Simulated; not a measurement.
**C(111), partly H-covered, underside capped with H: molecular dynamics**

The plan is to see how the atoms of the slab or sheet move when hot. The start is relaxed first. Runs: 200 steps of 0.75 fs under a Langevin thermostat at 300 K; 300 steps of 0.5 fs under a Langevin thermostat at 600 K. The slab cell is 2×2.

All numbers below are computed with an electronic-structure code (DFT LDA, plane waves, PAW, scalar-relativistic, no spin polarisation).

## (1) The system as given

The cell holds 22 atoms (C16H6): a = 5.049 Å, b = 5.049 Å, c = 15.776 Å, α = 90.00°, β = 90.00°, γ = 60.00°.

Its coordinates follow in the input file.

## (2) Relaxing the start

The input, input.yaml:

```yaml
crystal:
  lattice:
    - [5.048742, 0.0, 0.0]
    - [2.524371, 4.372339, 0.0]
    - [0.0, 0.0, 15.776426]
  atoms:
    - { symbol: H, position: [0.1666667, 0.1666667, 0.0633857] }
    - { symbol: H, position: [0.6666667, 0.1666667, 0.0633857] }
    - { symbol: H, position: [0.1666667, 0.6666667, 0.0633857] }
    - { symbol: H, position: [0.6666667, 0.6666667, 0.0633857] }
    - { symbol: C, position: [0.1666667, 0.1666667, 0.13311] }
    - { symbol: C, position: [0.6666667, 0.1666667, 0.13311] }
    - { symbol: C, position: [0.1666667, 0.6666667, 0.13311] }
    - { symbol: C, position: [0.6666667, 0.6666667, 0.13311] }
    - { symbol: C, position: [-0.1666667, 0.3333333, 0.1657717] }
    - { symbol: C, position: [0.3333333, 0.3333333, 0.1657717] }
    - { symbol: C, position: [-0.1666667, 0.8333333, 0.1657717] }
    - { symbol: C, position: [0.3333333, 0.8333333, 0.1657717] }
    - { symbol: C, position: [-0.1666667, 0.3333333, 0.2637569] }
    - { symbol: C, position: [0.3333333, 0.3333333, 0.2637569] }
    - { symbol: C, position: [-0.1666667, 0.8333333, 0.2637569] }
    - { symbol: C, position: [0.3333333, 0.8333333, 0.2637569] }
    - { symbol: C, position: [0.0, 0.0, 0.2964186] }
    - { symbol: C, position: [0.5, 0.0, 0.2964186] }
    - { symbol: C, position: [0.0, 0.5, 0.2964186] }
    - { symbol: C, position: [0.5, 0.5, 0.2964186] }
    - { symbol: H, position: [0.0, 0.5, 0.3661429] }
    - { symbol: H, position: [0.5, 0.5, 0.3661429] }
basis:
  ecutwfc: 420.0
kpoints:
  mp_grid: { grid: [3, 3, 1] }
hamiltonian:
  xc: lda
  pseudopotentials: { kind: paw, paw: { folder: soft_1 } }
scf:
  occupations: { method: fermi_dirac, width: 0.02 }
  lower_state_search: "off"
relax:
  f_tol: 0.08
  max_steps: 25
  adjacent_minimum: "off"
  constraints: [{ sites: [0, 1, 2, 3, 4, 5, 6, 7, 8, 9, 10, 11] }]
```

Run with:

```sh
> dft run input.yaml --threads 1 --pin off --max-ram 3072MiB --backend cpu --events-out ev --progress --plain --runs-dir out
```

Log, cut to the lines that bear on the results:

```text
Warning: <dir> the record states the generating functional pbe (its physics header spells it `PBE`), which answers neither for hamiltonian.xc's functional nor for the lda family's — results may be inconsistent (PPs are generated against a specific XC)
[...]
Warning: RAYON_NUM_THREADS=1 ignored (pool sized by the plan → 1); use --threads N
[...]
Pseudopotentials: kind: paw
Pseudopotential: H, paw, valence charge 1, recommended cutoff 420 eV (normal), <dir>
Pseudopotential: C, paw, valence charge 4, recommended cutoff 420 eV (normal), <dir>
Functional definition: SPW92
[...]
Crystal: 22 atoms, lattice volume = 348.262 Å³
Basis set: ecut = 420 eV, 6899 PW (Γ)
Bands: 57, of which v1, the nominal top of the filled ones, is band 35 counted from 1 (34 counted from 0)
Symmetry: 4 space group operations
Space group: Pm (ITA 6), of the structure as read, at distance tolerance 7.0e-5 Å
k-points: 4 of 9 (time reversal used)
[...]
SCF iter   1: F=—  HF=-3986.775657 eV  |F-HF|=—  |Δ(HF+E_count)|=         —  Δρ=8.25e-2  dr2=2.43e1  ethr=3.10e-3  ⟨swp⟩=8.5  Hψ=1349  notcnv=0  defer=33
[...]
relax step   1: F+E_penalty+E_count = -3977.29915164 eV  Δ(F+E_penalty+E_count) = +0.000e0 eV  max|allowed force component| = 4.214e0 eV/Å  Δτ_max = 0.0000 Å  (15 SCF iters, dr2 threshold 1.00e-4 eV, accepted)
[...]
relax step   2: F+E_penalty+E_count = -3978.12113941 eV  Δ(F+E_penalty+E_count) = -8.220e-1 eV  max|allowed force component| = 1.646e0 eV/Å  Δτ_max = 0.1498 Å  (7 SCF iters, dr2 threshold 1.00e-4 eV, accepted)
[...]
relax step   3: F+E_penalty+E_count = -3978.28768093 eV  Δ(F+E_penalty+E_count) = -1.665e-1 eV  max|allowed force component| = 3.139e-1 eV/Å  Δτ_max = 0.0523 Å  (7 SCF iters, dr2 threshold 1.00e-4 eV, accepted)
[...]
SCF iter   3: F=—  HF=-3978.298807 eV  |F-HF|=—  |Δ(HF+E_count)|=   5.79e-4  Δρ=4.98e-4  dr2=1.64e-3  ethr=5.26e-6  ⟨swp⟩=2.0  Hψ=305  notcnv=0  defer=65
```

## (3) The output, continued: start relaxed

Output, continued:

```text
SCF iter   4: F=—  HF=-3978.298718 eV  |F-HF|=—  |Δ(HF+E_count)|=   8.93e-5  Δρ=3.69e-4  dr2=9.24e-4  ethr=2.35e-6  ⟨swp⟩=2.2  Hψ=273  notcnv=0  defer=65
SCF iter   5: F=—  HF=-3978.298580 eV  |F-HF|=—  |Δ(HF+E_count)|=   1.39e-4  Δρ=1.84e-4  dr2=2.22e-4  ethr=1.32e-6  ⟨swp⟩=2.0  Hψ=276  notcnv=0  defer=65
SCF iter   6: F=—  HF=-3978.298544 eV  |F-HF|=—  |Δ(HF+E_count)|=   3.57e-5  Δρ=7.11e-5  dr2=3.43e-5  ethr=3.17e-7  ⟨swp⟩=2.0  Hψ=291  notcnv=0  defer=65
SCF iter   7: F=—  HF=-3978.298569 eV  |F-HF|=—  |Δ(HF+E_count)|=   2.52e-5  Δρ=3.24e-5  dr2=4.45e-6  ethr=4.90e-8  ⟨swp⟩=2.2  Hψ=275  notcnv=0  defer=65
SCF iter   8: F=—  HF=-3978.298569 eV  |F-HF|=—  |Δ(HF+E_count)|=   3.81e-8  Δρ=1.14e-5  dr2=3.93e-7  ethr=6.36e-9  ⟨swp⟩=2.0  Hψ=306  notcnv=0  defer=65
SCF iter   9: F=-3978.298569 eV  HF=-3978.298569 eV  |F-HF|=2.06e-9  |Δ(HF+E_count)|=   1.14e-7  Δρ=2.75e-6  dr2=2.67e-8  ethr=1.43e-10  ⟨swp⟩=5.0  Hψ=779  notcnv=0
SCF 4 converged in 9 iterations: F = -3978.298569 eV  dr2 = 2.67e-8
relax step   4: F+E_penalty+E_count = -3978.29856927 eV  Δ(F+E_penalty+E_count) = -1.089e-2 eV  max|allowed force component| = 1.011e-1 eV/Å  Δτ_max = 0.0200 Å  (9 SCF iters, accepted)
SCF iter   1: F=—  HF=-3978.300008 eV  |F-HF|=—  |Δ(HF+E_count)|=         —  Δρ=1.71e-3  dr2=4.88e-3  ethr=1.87e-4  ⟨swp⟩=3.2  Hψ=480  notcnv=0  defer=65
preconditioner: auto → LDOS  [insulator: Δε(μ)=0.186 eV  Ē_g=15.110 eV  σ=0.020 eV  W_gap=0.56  n_scr=52 (ndim 8)  ℏωp=16.6 eV  f_vac=0.583  D(μ)=6.74/eV (n_scr^D=50)  ε∞_Penn≈2.2  β→1.0]
SCF iter   2: F=—  HF=-3978.298520 eV  |F-HF|=—  |Δ(HF+E_count)|=   1.49e-3  Δρ=4.26e-4  dr2=5.66e-4  ethr=6.96e-6  ⟨swp⟩=2.2  Hψ=403  notcnv=0  defer=65
SCF iter   3: F=—  HF=-3978.298351 eV  |F-HF|=—  |Δ(HF+E_count)|=   1.69e-4  Δρ=1.29e-4  dr2=7.12e-5  ethr=8.09e-7  ⟨swp⟩=2.0  Hψ=318  notcnv=0  defer=65
SCF iter   4: F=—  HF=-3978.298376 eV  |F-HF|=—  |Δ(HF+E_count)|=   2.46e-5  Δρ=6.87e-5  dr2=2.65e-5  ethr=1.02e-7  ⟨swp⟩=2.0  Hψ=297  notcnv=0  defer=65
SCF iter   5: F=—  HF=-3978.298375 eV  |F-HF|=—  |Δ(HF+E_count)|=   3.50e-7  Δρ=4.68e-5  dr2=1.49e-5  ethr=3.79e-8  ⟨swp⟩=2.0  Hψ=272  notcnv=0  defer=65
SCF iter   6: F=—  HF=-3978.298374 eV  |F-HF|=—  |Δ(HF+E_count)|=   1.22e-6  Δρ=2.49e-5  dr2=4.32e-6  ethr=2.13e-8  ⟨swp⟩=2.2  Hψ=254  notcnv=0  defer=65
SCF iter   7: F=—  HF=-3978.298374 eV  |F-HF|=—  |Δ(HF+E_count)|=   4.04e-7  Δρ=1.15e-5  dr2=9.07e-7  ethr=6.17e-9  ⟨swp⟩=2.5  Hψ=271  notcnv=0  defer=65
SCF iter   8: F=—  HF=-3978.298374 eV  |F-HF|=—  |Δ(HF+E_count)|=   2.26e-8  Δρ=4.83e-6  dr2=1.01e-7  ethr=1.30e-9  ⟨swp⟩=2.5  Hψ=275  notcnv=0  defer=65
SCF iter   9: F=-3978.298374 eV  HF=-3978.298374 eV  |F-HF|=1.92e-9  |Δ(HF+E_count)|=   1.78e-8  Δρ=1.46e-6  dr2=8.11e-9  ethr=1.43e-10  ⟨swp⟩=4.5  Hψ=668  notcnv=0
SCF 5 converged in 9 iterations: F = -3978.298374 eV  dr2 = 8.11e-9
relax step   5: F+E_penalty+E_count = -3978.29837363 eV  Δ(F+E_penalty+E_count) = +1.956e-4 eV  max|allowed force component| = 8.956e-2 eV/Å  Δτ_max = 0.0146 Å  (9 SCF iters, rejected (line search))
SCF iter   1: F=—  HF=-3978.300125 eV  |F-HF|=—  |Δ(HF+E_count)|=         —  Δρ=1.15e-3  dr2=2.08e-3  ethr=3.16e-5  ⟨swp⟩=3.2  Hψ=469  notcnv=0  defer=65
preconditioner: auto → LDOS  [insulator: Δε(μ)=0.173 eV  Ē_g=15.106 eV  σ=0.020 eV  W_gap=0.54  n_scr=52 (ndim 8)  ℏωp=16.6 eV  f_vac=0.583  D(μ)=6.30/eV (n_scr^D=38)  ε∞_Penn≈2.2  β→1.0]
SCF iter   2: F=—  HF=-3978.299465 eV  |F-HF|=—  |Δ(HF+E_count)|=   6.60e-4  Δρ=2.69e-4  dr2=2.19e-4  ethr=2.97e-6  ⟨swp⟩=2.0  Hψ=400  notcnv=0  defer=65
SCF iter   3: F=—  HF=-3978.299387 eV  |F-HF|=—  |Δ(HF+E_count)|=   7.85e-5  Δρ=5.75e-5  dr2=1.06e-5  ethr=3.13e-7  ⟨swp⟩=2.0  Hψ=320  notcnv=0  defer=65
SCF iter   4: F=—  HF=-3978.299416 eV  |F-HF|=—  |Δ(HF+E_count)|=   2.92e-5  Δρ=2.06e-5  dr2=2.38e-6  ethr=1.52e-8  ⟨swp⟩=2.0  Hψ=298  notcnv=0  defer=65
SCF iter   5: F=—  HF=-3978.299416 eV  |F-HF|=—  |Δ(HF+E_count)|=   6.88e-8  Δρ=1.24e-5  dr2=1.09e-6  ethr=3.40e-9  ⟨swp⟩=2.0  Hψ=269  notcnv=0  defer=65
SCF iter   6: F=—  HF=-3978.299416 eV  |F-HF|=—  |Δ(HF+E_count)|=   5.57e-8  Δρ=9.50e-6  dr2=5.06e-7  ethr=1.56e-9  ⟨swp⟩=2.0  Hψ=256  notcnv=0  defer=65
SCF iter   7: F=—  HF=-3978.299416 eV  |F-HF|=—  |Δ(HF+E_count)|=   6.99e-8  Δρ=4.36e-6  dr2=1.35e-7  ethr=7.24e-10  ⟨swp⟩=2.0  Hψ=252  notcnv=0  defer=65
SCF iter   8: F=-3978.299416 eV  HF=-3978.299416 eV  |F-HF|=1.44e-8  |Δ(HF+E_count)|=  5.60e-10  Δρ=2.12e-6  dr2=2.49e-8  ethr=1.43e-10  ⟨swp⟩=4.5  Hψ=653  notcnv=0
SCF 6 converged in 8 iterations: F = -3978.299416 eV  dr2 = 2.49e-8
relax step   6: F+E_penalty+E_count = -3978.29941566 eV  Δ(F+E_penalty+E_count) = -8.464e-4 eV  max|allowed force component| = 1.038e-2 eV/Å  Δτ_max = 0.0071 Å  (8 SCF iters, accepted)
SCF converged after 8 iterations
Free energy (F): -3978.299416 eV
Harris-Foulkes:  -3978.299416 eV  (|F-HF|=1.44e-8)
Internal energy: -3978.291899 eV  (E = F + TS)
E sigma→0 (E₀):  -3978.295658 eV
Entropy (-TS):   -0.007516 eV (-0.342 meV/atom)
Fermi energy:    1.435428 eV
--- Per-component energies (eV) ---
  E_band       = -542.274783
  E_kinetic    = 1508.683052
  E_local      = -28628.479992  (includes V_loc(G=0)·N_el)
  E_nonlocal   = 388.179300
  E_hartree    = 13664.566404
  E_xc         = -804.215358
  E_vxc        = -998.941958  (∫ρ·V_xc dr)
  E_paw        = -1483.113534  (= ΣΔE_a)
  E_vpaw       = -140.835533  (= ΣTr[D̂ρ^β])
  E_aug_tail   = -0.005595  (compensation charges beyond the density's cutoff)
  E_ewald      = 11375.088504
  E_core_change = 1.005320  (= ΣΔE_core)
  E_smearing   = -0.007516  (= −TS)
  E_closure    = 0.000000  (closes the sum)
  Σ components = -3978.299416   (vs F -3978.299416, Δ=0.00e0)
--- Forces (eV/Å), atoms counted from 1 ---
  atom   1  H     -0.00000000    -0.02571381    -0.24019560
  atom   2  H     -0.00000000    -0.02571381    -0.24019560
  atom   3  H     -0.00000000     0.02655902    -0.29790911
  atom   4  H     -0.00000000     0.02655902    -0.29790911
  atom   5  C      0.00000000     0.00424251     1.83249760
  atom   6  C      0.00000000     0.00424251     1.83249760
  atom   7  C      0.00000000    -0.02923542     1.77120614
  atom   8  C      0.00000000    -0.02923542     1.77120614
  atom   9  C     -0.00000000     0.12739773    -1.30637140
  atom  10  C     -0.00000000     0.12739773    -1.30637140
  atom  11  C     -0.00000000    -0.09977094    -1.75910039
  atom  12  C     -0.00000000    -0.09977094    -1.75910039
  atom  13  C     -0.00000000     0.00686335    -0.00125882
  atom  14  C     -0.00000000     0.00686335    -0.00125882
  atom  15  C     -0.00000000    -0.00986661    -0.00183403
  atom  16  C     -0.00000000    -0.00986661    -0.00183403
  atom  17  C      0.00000000     0.00191915    -0.00219424
  atom  18  C      0.00000000     0.00191915    -0.00219424
  atom  19  C      0.00000000     0.00798896     0.00607782
  atom  20  C      0.00000000     0.00798896     0.00607782
  atom  21  H      0.00000000    -0.01037740    -0.00101049
  atom  22  H      0.00000000    -0.01037740    -0.00101049
  max |Σ_I F_I| component: 1.85e-4 eV/Å
--- Relaxed structure (6 steps of the walk, 5 accepted, 0 SCFs on fresh bases) ---
  F+E_penalty+E_count = -3978.29941566 eV   max|allowed force component| = 1.038e-2 eV/Å
  atoms:
    - { symbol: H, position: [0.16666665000000003, 0.16666670000000003, 0.06338570000000002] }
    - { symbol: H, position: [0.66666665, 0.16666670000000003, 0.06338570000000002] }
    - { symbol: H, position: [0.16666664999999997, 0.6666667000000001, 0.06338570000000002] }
    - { symbol: H, position: [0.66666665, 0.6666667000000001, 0.06338570000000002] }
    - { symbol: C, position: [0.16666665000000003, 0.16666670000000003, 0.13311] }
    - { symbol: C, position: [0.66666665, 0.16666670000000003, 0.13311] }
    - { symbol: C, position: [0.16666664999999997, 0.6666667000000001, 0.13311] }
    - { symbol: C, position: [0.66666665, 0.6666667000000001, 0.13311] }
    - { symbol: C, position: [-0.16666665000000008, 0.33333330000000005, 0.1657717] }
    - { symbol: C, position: [0.3333333499999999, 0.33333330000000005, 0.1657717] }
    - { symbol: C, position: [-0.16666665000000006, 0.8333333, 0.1657717] }
    - { symbol: C, position: [0.33333335, 0.8333333, 0.1657717] }
    - { symbol: C, position: [-0.1630859286055832, 0.3261718572111663, 0.2640762368054341] }
    - { symbol: C, position: [0.33691407139441676, 0.3261718572111663, 0.2640762368054341] }
    - { symbol: C, position: [-0.16491189963977862, 0.8298237992795572, 0.26756572952586094] }
    - { symbol: C, position: [0.3350881003602214, 0.8298237992795572, 0.26756572952586094] }
    - { symbol: C, position: [0.0034490089038546985, -0.006898017807709405, 0.2853060961982275] }
    - { symbol: C, position: [0.5034490089038547, -0.006898017807709404, 0.2853060961982275] }
    - { symbol: C, position: [0.004229935227584164, 0.49154012954483167, 0.2954588131387772] }
    - { symbol: C, position: [0.5042299352275842, 0.49154012954483167, 0.2954588131387772] }
    - { symbol: H, position: [0.0055007797818232285, 0.48899844043635354, 0.3654742540411759] }
    - { symbol: H, position: [0.5055007797818232, 0.48899844043635354, 0.3654742540411759] }
```

Run time: 21 s. Hardware: 1 thread of Intel Xeon Platinum 8488C (Sapphire Rapids), shared host; peak memory 0.49 GiB.

Step by step:

```tsv
step	energy from step 1 (eV/cell)	largest force component (eV/Å)
1	0.0000	4.2137
2	-0.8220	1.6458
3	-0.9885	0.3139
4	-0.9994	0.1011
5x	-0.9992	0.0896
6	-1.0003	0.0104
```

Step 1 is the start. 1 step was tried and not accepted (marked x). 12 atoms are held fixed.

The largest move, 0.18 Å, is shared by several atoms, C17 among them.

## (4) Run 1

200 steps of 0.75 fs under a Langevin thermostat at 300 K, from the relaxed start.

The input, input.yaml:

```yaml
crystal:
  lattice:
    - [5.048742, 0.0, 0.0]
    - [2.524371, 4.372339, 0.0]
    - [0.0, 0.0, 15.776426]
  atoms:
    - { symbol: H, position: [0.16666665, 0.1666667, 0.0633857] }
    - { symbol: H, position: [0.66666665, 0.1666667, 0.0633857] }
    - { symbol: H, position: [0.16666665, 0.6666667, 0.0633857] }
    - { symbol: H, position: [0.66666665, 0.6666667, 0.0633857] }
    - { symbol: C, position: [0.16666665, 0.1666667, 0.13311] }
    - { symbol: C, position: [0.66666665, 0.1666667, 0.13311] }
    - { symbol: C, position: [0.16666665, 0.6666667, 0.13311] }
    - { symbol: C, position: [0.66666665, 0.6666667, 0.13311] }
    - { symbol: C, position: [-0.16666665, 0.3333333, 0.1657717] }
    - { symbol: C, position: [0.33333335, 0.3333333, 0.1657717] }
    - { symbol: C, position: [-0.16666665, 0.8333333, 0.1657717] }
    - { symbol: C, position: [0.33333335, 0.8333333, 0.1657717] }
    - { symbol: C, position: [-0.16308593, 0.32617186, 0.26407624] }
    - { symbol: C, position: [0.33691407, 0.32617186, 0.26407624] }
    - { symbol: C, position: [-0.1649119, 0.8298238, 0.26756573] }
    - { symbol: C, position: [0.3350881, 0.8298238, 0.26756573] }
    - { symbol: C, position: [0.00344901, -0.00689802, 0.2853061] }
    - { symbol: C, position: [0.50344901, -0.00689802, 0.2853061] }
    - { symbol: C, position: [0.00422994, 0.49154013, 0.29545881] }
    - { symbol: C, position: [0.50422994, 0.49154013, 0.29545881] }
    - { symbol: H, position: [0.00550078, 0.48899844, 0.36547425] }
    - { symbol: H, position: [0.50550078, 0.48899844, 0.36547425] }
basis:
  ecutwfc: 420.0
kpoints:
  mp_grid: { grid: [3, 3, 1] }
hamiltonian:
  xc: lda
  pseudopotentials: { kind: paw, paw: { folder: soft_1 } }
scf:
  occupations: { method: fermi_dirac, width: 0.02 }
  lower_state_search: "off"
md:
  timestep: 0.75
  n_steps: 200
  ensemble: nvt_langevin
  temperature: 300.0
  initial_velocities: maxwell_boltzmann
  seed: 467284
  friction: 0.005
  constraints: [{ sites: [0, 1, 2, 3, 4, 5, 6, 7, 8, 9, 10, 11] }]
```

Run with:

```sh
> dft run input.yaml --threads 1 --pin off --max-ram 3072MiB --backend cpu --events-out ev --progress --plain --runs-dir out
```

Log, cut to the lines that bear on the results:

```text
Warning: md: disabling space-group detection — thermal motion breaks the input geometry's symmetry, so no spatial operation reduces the k-mesh or symmetrises the density; time reversal is kept, so that k and −k are solved as one point where they differ and the mesh holds both, and exact [...]
Warning: <dir> the record states the generating functional pbe (its physics header spells it `PBE`), which answers neither for hamiltonian.xc's functional nor for the lda family's — results may be inconsistent (PPs are generated against a specific XC)
[...]
Warning: RAYON_NUM_THREADS=1 ignored (pool sized by the plan → 1); use --threads N
[...]
[... 1 set-up line as earlier in the session ...]
[...]
md step     0: t =     0.00 fs  T =   300.0 K  F+E_penalty+E_count = -3978.29941567 eV  E_kin = 0.387780 eV  (12 SCF iters)
[...]
md step     2: t =     1.50 fs  T =   264.5 K  F+E_penalty+E_count = -3978.27294694 eV  E_kin = 0.341856 eV  (9 SCF iters)
[...]
md step     4: t =     3.00 fs  T =   220.5 K  F+E_penalty+E_count = -3978.20582625 eV  E_kin = 0.284981 eV  (9 SCF iters)
[...]
md step     6: t =     4.50 fs  T =   150.4 K  F+E_penalty+E_count = -3978.12065013 eV  E_kin = 0.194363 eV  (5 SCF iters)
[...]
md step     8: t =     6.00 fs  T =    97.4 K  F+E_penalty+E_count = -3978.05051194 eV  E_kin = 0.125875 eV  (5 SCF iters)
md step     9: t =     6.75 fs  T =    88.9 K  F+E_penalty+E_count = -3978.02690959 eV  E_kin = 0.114906 eV  (5 SCF iters)
md step    10: t =     7.50 fs  T =    81.2 K  F+E_penalty+E_count = -3978.01194387 eV  E_kin = 0.105018 eV  (9 SCF iters)
```

## (5) More of the same log: dynamics from the start

Output, continued, cut to the lines that bear on the results:

```text
md step    11: t =     8.25 fs  T =    73.5 K  F+E_penalty+E_count = -3978.00607121 eV  E_kin = 0.095043 eV  (5 SCF iters)
[...]
md step    28: t =    21.00 fs  T =   118.0 K  F+E_penalty+E_count = -3978.04710864 eV  E_kin = 0.152582 eV  (6 SCF iters)
[...]
md step    45: t =    33.75 fs  T =   137.2 K  F+E_penalty+E_count = -3978.08206005 eV  E_kin = 0.177350 eV  (4 SCF iters)
[...]
  atom   3  H      0.07130091     0.05113174    -0.22540504
  atom   4  H     -0.08287308     0.06381109    -0.25245039
  atom   5  C     -0.00051291     0.00080791     2.10722119
  atom   6  C     -0.00261204    -0.01750119     1.59460036
  atom   7  C     -0.09569446    -0.04703703     1.90243145
  atom   8  C      0.06651551    -0.03170259     1.92750013
[...]
--- MD trajectory: 200 steps, t = 0.0 → 150.0 fs ---
  final state: T = 209.7 K   F+E_penalty+E_count = -3977.94932789 eV   E_kin = 0.271027 eV
```

Wall time 11 min (1 thread of Intel Xeon Platinum 8488C (Sapphire Rapids), shared host); peak memory 0.55 GiB.

## (6) The trajectory

One step in 15; energies are changes from step 0; msd is the mean square displacement from the start, of the atoms that may move:

```tsv
time (fs)	T (K)	potential energy change (meV/atom)	msd H (Å²)	msd C (Å²)
0.0	300	0.0	0.000	0.000
11.2	139	10.3	0.002	0.003
22.5	144	9.9	0.005	0.003
33.8	137	9.9	0.001	0.003
45.0	176	9.9	0.006	0.003
56.2	221	8.3	0.006	0.004
67.5	192	11.8	0.022	0.007
78.8	168	12.9	0.003	0.007
90.0	147	17.3	0.013	0.006
101.2	192	13.8	0.011	0.004
112.5	241	9.4	0.017	0.002
123.8	248	9.9	0.013	0.003
135.0	235	12.0	0.005	0.005
146.2	166	18.7	0.008	0.007
150.0	210	15.9	0.017	0.007
```

time (fs), T (K) and a bar:
```
      0.0        300 #############################
      6.8         89 
     12.8        165 ###########
     19.5        101 ##
     26.2        208 #################
     32.2        157 #########
     39.0        131 ######
     45.8        180 #############
     52.5        214 #################
     58.5        200 ###############
     65.2        150 #########
     72.0        180 #############
     78.0        141 #######
     84.8        305 ##############################
     91.5        145 ########
     97.5        282 ###########################
    104.2        182 #############
    111.0        256 #######################
    117.8        224 ###################
    123.8        248 ######################
    130.5        194 ###############
    137.2        249 ######################
    143.2        194 ###############
    150.0        210 #################
```

Maxima of the velocity power spectrum (cm⁻¹, relative height; resolution about 440 cm⁻¹): 610 (63), 1170 (100).

(Continued in part 2 of 2.)
